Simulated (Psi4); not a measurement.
**ClCs (CsCl) at HCTH/407/3-21G (Cholesky decomposition)**

Aim: the energy change on altering one bond length of ClCs (CsCl) at HCTH/407/3-21G (Cholesky decomposition), from 2 runs. Input form: a Python script.

The calculation is run with Psi4 1.11.

**1. The system as given**

ClCs has 2 atoms, charge 0, and is taken as a singlet. SMILES: `[Cl][Cs]`. The bond length is the measured one.

Bond lengths: Cl1–Cs2 2.906 Å.

**2. A single-point energy at HCTH/407/3-21G (Cholesky decomposition)**

File clcs.xyz:

```xyz
2
ClCs
Cl     0.000000     0.000000     0.000000
Cs     0.000000     0.000000     2.906272
```

File job.py:

```python
import psi4

psi4.set_memory('1600 MB')
psi4.set_num_threads(1)
psi4.core.set_output_file('psi4.out', False)

with open('clcs.xyz') as f:
    atoms = ''.join(f.readlines()[2:])
mol = psi4.geometry('0 1\n' + atoms + 'no_reorient\nno_com')

psi4.set_options(dict(basis='3-21G', scf_type='cd'))

e = psi4.energy('hcth407')
print(f'hcth407 energy: {e:.10f} Eh')
```

Launch:

```bash
$ python job.py
```

psi4.out, shortened:

```text
[...]
  Running in c2v symmetry.
[...]
  Nuclear repulsion =  170.245831077218497
[...]
  Multiplicity = 1
[...]
  Nalpha       = 36
  Nbeta        = 36
[...]
    Number of basis functions: 50
[...]
   @RKS iter   1: -7995.70967086991823   -3.22897e+01   3.01208e-02 DIIS/ADIIS
[...]
   @RKS iter   8: -7995.82558003575377   -2.88637e-08   6.89994e-07 DIIS
[...]
    Orbital Energies [Eh]
    ---------------------
    Doubly Occupied:
       1A1  -1251.241080     2A1  -192.001089     1B1  -181.047388
       1B2  -181.047383     3A1  -181.047202     4A1   -99.712071
       5A1   -39.977861     6A1   -35.296363     2B2   -35.295797
       2B1   -35.295774     7A1   -26.480179     1A2   -26.480178
       3B1   -26.479822     8A1   -26.479783     3B2   -26.479698
       9A1    -8.964497    10A1    -7.541232    11A1    -6.804537
       4B1    -6.802815     4B2    -6.802815     5B2    -5.847676
       5B1    -5.847355    12A1    -5.845720    13A1    -2.904740
       2A2    -2.904720     6B2    -2.903845     6B1    -2.903096
      14A1    -2.902377    15A1    -0.928319    16A1    -0.568334
       7B2    -0.517861     7B1    -0.517788    17A1    -0.495507
      18A1    -0.134776     8B2    -0.131551     8B1    -0.131551
[...]
  @RKS Final Energy: -7995.82558003575377
   => Energetics <=
    Nuclear Repulsion Energy =            170.2458310772184973
    One-Electron Energy =              -11310.9807375292766665
    Two-Electron Energy =                3364.1870475421637821
    DFT Exchange-Correlation Energy =    -219.2777211258593013
    Empirical Dispersion Energy =           0.0000000000000000
    VV10 Nonlocal Energy =                  0.0000000000000000
    Total Energy =                      -7995.8255800357537737
[...]
 Multipole Moments:
 ------------------------------------------------------------------------------------
     Multipole            Electronic (a.u.)      Nuclear  (a.u.)        Total (a.u.)
 ------------------------------------------------------------------------------------
 L = 1.  Multiply by 2.5417464519 to convert [e a0] to [Debye]
 Dipole X            :          0.0000000            0.0000000            0.0000000
 Dipole Y            :          0.0000000            0.0000000            0.0000000
 Dipole Z            :       -297.1416084          302.0631969            4.9215885
 Magnitude           :                                                    4.9215885
[...]
```

On the terminal:

```text
hcth407 energy: -7995.8255800358 Eh
```

It took 3.3 s on 1 thread of Intel Xeon Platinum 8375C at 2.90GHz (Ice Lake), shared host; peak memory 0.23 GiB.

**3. The distorted shape at the same level**

File job.py:

```python
import psi4

psi4.set_memory(1600000000)
psi4.set_num_threads(1)
psi4.set_output_file('clcs.out', False)

mol = psi4.geometry("""
0 1
Cl     0.000000     0.000000     0.290672
Cs     0.000000     0.000000     2.906272
no_reorient
no_com
""")

psi4.set_options(dict(basis='3-21G', reference='rks', scf_type='cd'))

e_tot, wfn = psi4.energy('HCTH407', return_wfn=True)
print('E =', round(e_tot, 9))
for k, v in sorted(psi4.core.scalar_variables().items()):
    print(f'{k:45s} {v:18.10f}')
```

Launch:

```bash
$ python job.py
```

clcs.out, shortened:

```text
[...]
  Running in c2v symmetry.
[...]
  Nuclear repulsion =  189.165274497801676
[...]
  Multiplicity = 1
[...]
  Nalpha       = 36
  Nbeta        = 36
[...]
    Number of basis functions: 50
[...]
   @RKS iter   1: -7995.68727791148649   -3.21875e+01   3.00402e-02 ADIIS/DIIS
[...]
   @RKS iter   8: -7995.79947465559871   -1.78989e-09   2.34890e-07 DIIS
[...]
    Orbital Energies [Eh]
    ---------------------
    Doubly Occupied:
       1A1  -1251.228440     2A1  -191.988647     1B2  -181.034900
       1B1  -181.034840     3A1  -181.034809     4A1   -99.718441
       5A1   -39.965658     2B1   -35.284611     2B2   -35.283456
       6A1   -35.283220     7A1   -26.467829     1A2   -26.467814
       8A1   -26.467745     3B2   -26.467633     3B1   -26.467523
       9A1    -8.973783    10A1    -7.529580    11A1    -6.813038
       4B1    -6.811808     4B2    -6.811808     5B1    -5.835846
       5B2    -5.835461    12A1    -5.834690    13A1    -2.892837
       2A2    -2.892798     6B1    -2.892639     6B2    -2.891883
      14A1    -2.891569    15A1    -0.920374    16A1    -0.600023
       7B1    -0.508903     7B2    -0.508900    17A1    -0.478821
       8B1    -0.147759     8B2    -0.147756    18A1    -0.136560
[...]
  @RKS Final Energy: -7995.79947465559871
   => Energetics <=
    Nuclear Repulsion Energy =            189.1652744978016756
    One-Electron Energy =              -11349.1654313657945750
    Two-Electron Energy =                3383.5179164737778592
    DFT Exchange-Correlation Energy =    -219.3172342613847263
    Empirical Dispersion Energy =           0.0000000000000000
    VV10 Nonlocal Energy =                  0.0000000000000000
    Total Energy =                      -7995.7994746555987149
[...]
 Multipole Moments:
 ------------------------------------------------------------------------------------
     Multipole            Electronic (a.u.)      Nuclear  (a.u.)        Total (a.u.)
 ------------------------------------------------------------------------------------
 L = 1.  Multiply by 2.5417464519 to convert [e a0] to [Debye]
 Dipole X            :          0.0000000            0.0000000            0.0000000
 Dipole Y            :          0.0000000            0.0000000            0.0000000
 Dipole Z            :       -306.9810957          311.4011350            4.4200393
 Magnitude           :                                                    4.4200393
[...]
```

Standard output:

```text
E = -7995.799474656
CURRENT ENERGY                                  -7995.7994746556
CURRENT REFERENCE ENERGY                        -7995.7994746556
DD SOLVATION ENERGY                                 0.0000000000
DFT FUNCTIONAL TOTAL ENERGY                     -7995.7994746556
DFT TOTAL ENERGY                                -7995.7994746556
DFT VV10 ENERGY                                     0.0000000000
DFT XC ENERGY                                    -219.3172342614
GRID ELECTRONS ALPHA                               36.0000128865
GRID ELECTRONS BETA                                36.0000128865
GRID ELECTRONS TOTAL                               72.0000257731
NUCLEAR REPULSION ENERGY                          189.1652744978
ONE-ELECTRON ENERGY                            -11349.1654313658
PCM POLARIZATION ENERGY                             0.0000000000
PE ENERGY                                           0.0000000000
SCF ITERATION ENERGY                            -7995.7994746556
SCF ITERATIONS                                      8.0000000000
SCF TOTAL ENERGY                                -7995.7994746556
TWO-ELECTRON ENERGY                              3383.5179164738
XC GRID RADIAL POINTS                              75.0000000000
XC GRID SPHERICAL POINTS                          302.0000000000
XC GRID TOTAL POINTS                            42632.0000000000
```

Run time: 3.3 s. Hardware: 1 thread of Intel Xeon Platinum 8375C at 2.90GHz (Ice Lake), shared host; peak memory 0.23 GiB.

**4. Summary of results**

At HCTH/407/3-21G (Cholesky decomposition):

```
                                                           quantity           value
                                          first shape: total energy  -7995.82558 Eh
                                         first shape: dipole moment         12.51 D
                                           first shape: HOMO energy        -3.58 eV
                                           first shape: LUMO energy        -1.62 eV
                                         first shape: HOMO–LUMO gap         1.96 eV
                                      distorted shape: total energy  -7995.79947 Eh
                                     distorted shape: dipole moment         11.23 D
                                       distorted shape: HOMO energy        -3.72 eV
                                       distorted shape: LUMO energy        -1.38 eV
                                     distorted shape: HOMO–LUMO gap         2.33 eV
energy change with the Cl1–Cs2 bond shortened from 2.906 to 2.616 Å        0.710 eV
```

In words: With the Cl1–Cs2 bond shortened from 2.906 to 2.616 Å the energy rises by 0.71 eV (68.5 kJ/mol). The first shape isn't relaxed at this level, so the change isn't measured from a minimum. Relativity is left out although the molecule holds a heavy atom.
